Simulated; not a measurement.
# SnAu4: a short molecular-dynamics run

Aim: set SnAu4 (a defect cell, 5 atoms, not relaxed) in motion for 20 steps of 0.5 fs under a Nosé-Hoover thermostat at 1200 K, and see how temperature, energy and positions respond.

Program: an electronic-structure code. Level of theory: DFT PBE, plane waves, PAW, scalar-relativistic, no spin polarisation. These are calculated values, not measurements.

**1. The starting structure**

The cell holds 5 atoms (Au4Sn): a = 4.967 Å, b = 4.881 Å, c = 5.476 Å, α = 63.12°, β = 89.61°, γ = 60.52°.

As a file:

```xyz
5
Lattice="2.5242 4.2776 0.0483 -2.4390 4.2284 0.0191 -2.4400 1.4296 4.6892" Properties=species:S:1:pos:R:3 pbc="T T T"
Au    0.0285    5.6974    0.1135
Au   -2.3598    4.2382    4.7043
Sn   -2.3721    4.2170    0.0866
Au   -1.5823    5.6977    2.4053
Au   -1.5189    2.8640    2.3595
```

**2. Dynamics**

Input file input.yaml:

```yaml
crystal:
  lattice:
    - [2.524227, 4.277636, 0.04833]
    - [-2.439008, 4.228435, 0.019101]
    - [-2.439989, 1.429603, 4.689244]
  atoms:
    - { symbol: Au, position: [0.668804, 0.665877, 0.014594] }
    - { symbol: Au, position: [0.340083, 0.320709, 0.998397] }
    - { symbol: Sn, position: [0.016718, 0.975551, 0.014322] }
    - { symbol: Au, position: [0.504833, 0.666007, 0.505029] }
    - { symbol: Au, position: [0.188457, 0.317649, 0.499939] }
  symmetry: { detect: false }
kpoints:
  mp_grid: { grid: [4, 4, 3], shift: [0.5, 0.5, 0.5] }
magnetization:
  spin_polarized: false
scf:
  occupations: { method: cold, width: 0.15 }
hamiltonian:
  pseudopotentials: { kind: paw }
  xc: pbe
basis:
  ecutwfc: "44.1 Ry"
md:
  timestep: 0.5
  n_steps: 20
  ensemble: nvt_nose_hoover
  temperature: 1200.0
  initial_velocities: maxwell_boltzmann
  seed: 355863
```

Launch:

```sh
$ dft run input.yaml --threads 2 --pin off --max-ram 2560MiB --backend cpu --events-out ev --progress --plain --runs-dir out
```

What it wrote, shortened:

```text
Warning: RAYON_NUM_THREADS=2 ignored (pool sized by the plan → 2); use --threads N
[...]
Pseudopotentials: kind: paw
Pseudopotential: Au, paw, valence charge 19, recommended cutoff 420 eV (normal), Au.paw
Pseudopotential: Sn, paw, valence charge 14, recommended cutoff 420 eV (normal), Sn.paw
Functional definition: PBE
[...]
Crystal: 5 atoms, lattice volume = 99.036 Å³
Basis set: ecut = 600.0110667240353 eV, 3283 PW (Γ), exchange–correlation on 80×80×90 points (8 copies of the dense FFT grid, shifted against one another)
Bands: 54, of which v1, the nominal top of the filled ones, is band 45 counted from 1 (44 counted from 0)
Symmetry: 1 space group operations
k-points: 24 of 48 (time reversal used)
[...]
SCF iter   1: F=—  HF=-58621.365225 eV  |F-HF|=—  |Δ(HF+E_count)|=         —  Δρ=3.28e-3  dr2=7.79e-3  ethr=1.77e-3  ⟨swp⟩=6.2  Hψ=4897  notcnv=0  defer=15
[...]
md step     0: t =     0.00 fs  T =  1200.0 K  F+E_penalty+E_count = -58621.36751731 eV  E_kin = 0.620448 eV  conserved = -58620.74706932 eV  (9 SCF iters)
[...]
md step     5: t =     2.50 fs  T =  1181.4 K  F+E_penalty+E_count = -58621.35789792 eV  E_kin = 0.610831 eV  conserved = -58620.74706877 eV  (2 SCF iters)
[...]
md step     6: t =     3.00 fs  T =  1177.3 K  F+E_penalty+E_count = -58621.35578015 eV  E_kin = 0.608715 eV  conserved = -58620.74706869 eV  (2 SCF iters)
SCF iter   1: F=—  HF=-58621.353600 eV  |F-HF|=—  |Δ(HF+E_count)|=         —  Δρ=1.62e-6  dr2=1.41e-9  ethr=5.56e-11  ⟨swp⟩=1.2  Hψ=1712  notcnv=0  defer=26
```

**3. More of the same log**

The log, continued, shortened:

```text
[...]
SCF iter   2: F=-58621.353600 eV  HF=-58621.353600 eV  |F-HF|=8.73e-11  |Δ(HF+E_count)|=  3.06e-10  S|Δr|=    0.00e0  Δρ=5.26e-7  dr2=3.48e-10  ethr=1.57e-12  ⟨swp⟩=4.0  Hψ=4085  notcnv=0
[...]
md step     7: t =     3.50 fs  T =  1173.1 K  F+E_penalty+E_count = -58621.35360036 eV  E_kin = 0.606537 eV  conserved = -58620.74706861 eV  (2 SCF iters)
[...]
md step    10: t =     5.00 fs  T =  1159.8 K  F+E_penalty+E_count = -58621.34670066 eV  E_kin = 0.599648 eV  conserved = -58620.74706838 eV  (5 SCF iters)
[...]
md step    13: t =     6.50 fs  T =  1145.5 K  F+E_penalty+E_count = -58621.33928572 eV  E_kin = 0.592252 eV  conserved = -58620.74706809 eV  (2 SCF iters)
[...]
md step    16: t =     8.00 fs  T =  1130.3 K  F+E_penalty+E_count = -58621.33138912 eV  E_kin = 0.584387 eV  conserved = -58620.74706785 eV  (2 SCF iters)
[...]
Free energy (F): -58621.320171 eV
[...]
E sigma→0 (E₀):  -58621.318641 eV
Entropy (-TS):   -0.004592 eV (-0.918 meV/atom)
Fermi energy:    17.230167 eV
Step filling:    the computed levels leave a gap of 0.1123 eV = 0.7 smearing widths at the electron count; against every level under it full and every level over it empty, smearing changes F+E_penalty+E_count by -1.554 meV and its σ→0 estimate by -0.024 meV
[...]
--- Forces (eV/Å), atoms counted from 1 ---
  atom   1  Au     1.39368654    -0.25163077     0.11572649
  atom   2  Au    -0.60902534     0.46724564    -0.20008022
  atom   3  Sn    -0.63897907     0.08048602    -0.31847142
  atom   4  Au     0.35710739    -0.24124588     0.30389304
  atom   5  Au    -0.50279173    -0.05486025     0.09892940
[...]
--- MD trajectory: 20 steps, t = 0.0 → 10.0 fs ---
  final state: T = 1108.7 K   F+E_penalty+E_count = -58621.32017130 eV   E_kin = 0.573235 eV
  conserved energy: peak-to-peak 1.849e-6 eV (3.697e-7 eV/atom) over 10.0 fs
```

Run time: 91 s. Hardware: 2 threads of Intel Xeon Platinum 8488C (Sapphire Rapids), shared host; peak memory 0.67 GiB.

**4. Frames and traces**

One step in 2; energies are changes from step 0; msd is the mean square displacement from the start, the centre of mass held:

```
time (fs)  T (K)  potential energy change (meV/atom)  conserved energy change (meV/atom)  msd Au (Å²)  msd Sn (Å²)
      0.0   1200                                 0.0                                0.00        0.000        0.000
      1.0   1193                                 0.7                                0.00        0.000        0.000
      2.0   1185                                 1.5                                0.00        0.000        0.000
      3.0   1177                                 2.3                                0.00        0.000        0.000
      4.0   1169                                 3.2                                0.00        0.000        0.000
      5.0   1160                                 4.2                                0.00        0.000        0.000
      6.0   1150                                 5.1                                0.00        0.001        0.000
      7.0   1140                                 6.2                                0.00        0.001        0.000
      8.0   1130                                 7.2                                0.00        0.001        0.000
      9.0   1120                                 8.3                                0.00        0.001        0.000
     10.0   1109                                 9.5                                0.00        0.001        0.000
```

time (fs), T (K) and a bar:
```
      0.0       1200 ##############################
      0.5       1197 #############################
      1.0       1193 ############################
      1.5       1189 ##########################
      2.0       1185 #########################
      2.5       1181 ########################
      3.0       1177 #######################
      3.5       1173 #####################
      4.0       1169 ####################
      4.5       1164 ##################
      5.0       1160 #################
      5.5       1155 ###############
      6.0       1150 ##############
      6.5       1145 ############
      7.0       1140 ##########
      7.5       1135 #########
      8.0       1130 #######
      8.5       1125 #####
      9.0       1120 ####
      9.5       1114 ##
     10.0       1109
```

**5. Frames from the trajectory**

Extended XYZ, with forces in eV/Å:

```xyz
5
Lattice="2.524 4.278 0.048 -2.439 4.228 0.019 -2.440 1.430 4.689" Properties=species:S:1:pos:R:3:forces:R:3 pbc="T T T" time_fs=1.0 T=1193 dE=0.0036
Au    0.024    5.696    0.111    1.122   -0.419   -0.085
Au   -2.359    4.239    4.705   -0.491    0.559   -0.172
Sn   -2.371    4.217    0.088   -0.543    0.127   -0.379
Au   -1.581    5.700    2.408    0.234   -0.063    0.488
Au   -1.517    2.861    2.358   -0.323   -0.204    0.148
5
Lattice="2.524 4.278 0.048 -2.439 4.228 0.019 -2.440 1.430 4.689" Properties=species:S:1:pos:R:3:forces:R:3 pbc="T T T" time_fs=2.5 T=1181 dE=0.0096
Au    0.018    5.694    0.107    1.172   -0.394   -0.054
Au   -2.357    4.241    4.706   -0.513    0.545   -0.179
Sn   -2.370    4.218    0.090   -0.560    0.120   -0.370
Au   -1.579    5.705    2.412    0.254   -0.094    0.462
Au   -1.515    2.858    2.356   -0.353   -0.177    0.142
5
Lattice="2.524 4.278 0.048 -2.439 4.228 0.019 -2.440 1.430 4.689" Properties=species:S:1:pos:R:3:forces:R:3 pbc="T T T" time_fs=4.0 T=1169 dE=0.0162
Au    0.012    5.692    0.102    1.221   -0.367   -0.023
Au   -2.355    4.242    4.707   -0.535    0.530   -0.185
Sn   -2.369    4.218    0.091   -0.577    0.113   -0.361
Au   -1.578    5.709    2.417    0.274   -0.125    0.434
Au   -1.513    2.854    2.353   -0.383   -0.151    0.135
5
Lattice="2.524 4.278 0.048 -2.439 4.228 0.019 -2.440 1.430 4.689" Properties=species:S:1:pos:R:3:forces:R:3 pbc="T T T" time_fs=5.0 T=1160 dE=0.0208
Au    0.007    5.690    0.100    1.252   -0.349   -0.001
Au   -2.354    4.243    4.708   -0.549    0.520   -0.188
Sn   -2.368    4.219    0.092   -0.588    0.108   -0.355
Au   -1.577    5.711    2.419    0.287   -0.145    0.414
Au   -1.512    2.851    2.352   -0.403   -0.134    0.130
5
Lattice="2.524 4.278 0.048 -2.439 4.228 0.019 -2.440 1.430 4.689" Properties=species:S:1:pos:R:3:forces:R:3 pbc="T T T" time_fs=6.0 T=1150 dE=0.0257
Au    0.003    5.689    0.097    1.283   -0.330    0.022
Au   -2.353    4.245    4.709   -0.562    0.510   -0.192
Sn   -2.368    4.219    0.094   -0.599    0.103   -0.348
Au   -1.575    5.714    2.422    0.301   -0.165    0.394
Au   -1.510    2.849    2.350   -0.423   -0.118    0.124
5
Lattice="2.524 4.278 0.048 -2.439 4.228 0.019 -2.440 1.430 4.689" Properties=species:S:1:pos:R:3:forces:R:3 pbc="T T T" time_fs=7.5 T=1135 dE=0.0334
Au   -0.003    5.687    0.093    1.326   -0.301    0.056
Au   -2.352    4.246    4.710   -0.581    0.494   -0.195
Sn   -2.367    4.219    0.095   -0.614    0.095   -0.337
Au   -1.574    5.718    2.427    0.322   -0.194    0.361
Au   -1.508    2.845    2.348   -0.453   -0.094    0.115
5
Lattice="2.524 4.278 0.048 -2.439 4.228 0.019 -2.440 1.430 4.689" Properties=species:S:1:pos:R:3:forces:R:3 pbc="T T T" time_fs=9.0 T=1120 dE=0.0416
Au   -0.008    5.684    0.088    1.367   -0.272    0.092
Au   -2.350    4.248    4.711   -0.598    0.478   -0.199
Sn   -2.366    4.220    0.097   -0.629    0.086   -0.326
Au   -1.572    5.722    2.431    0.343   -0.223    0.327
Au   -1.506    2.841    2.346   -0.483   -0.070    0.106
5
Lattice="2.524 4.278 0.048 -2.439 4.228 0.019 -2.440 1.430 4.689" Properties=species:S:1:pos:R:3:forces:R:3 pbc="T T T" time_fs=10.0 T=1109 dE=0.0473
Au   -0.012    5.683    0.086    1.394   -0.252    0.116
Au   -2.349    4.249    4.712   -0.609    0.467   -0.200
Sn   -2.365    4.220    0.098   -0.639    0.080   -0.318
Au   -1.570    5.725    2.434    0.357   -0.241    0.304
Au   -1.505    2.838    2.344   -0.503   -0.055    0.099
```

**6. Outcome**

| quantity | value |
| --- | --- |
| length | 20 steps of 0.5 fs |
| temperature, first and last step | 1200 and 1109 K |
| temperature, second half | mean 1135 K, from 1109 to 1160 K |
| potential energy, second half | +7 meV/atom from the start |
| largest change of the conserved energy | 0.00 meV/atom |
| mean square displacement, second half | Au 0.001, Sn 0.000 Å² |

In words: Against a set 1200 K the second half averages 1135 K with a spread of 16 K (in equilibrium 5 atoms would scatter by about 490 K, over a far longer run). The conserved energy strays from its start by at most 0.00 meV/atom, under 0.1 % of the mean kinetic energy, so a step of 0.5 fs is short enough over this time. The farthest move is 0.05 Å, and the typical spacing of atoms 2.8 Å: no atom has changed site so far. Settings off the usual here: basis.ecutwfc, kpoints.mp_grid.shift, crystal.symmetry. A run of 10 fs with 5 atoms shows the motion but fixes no equilibrium value.
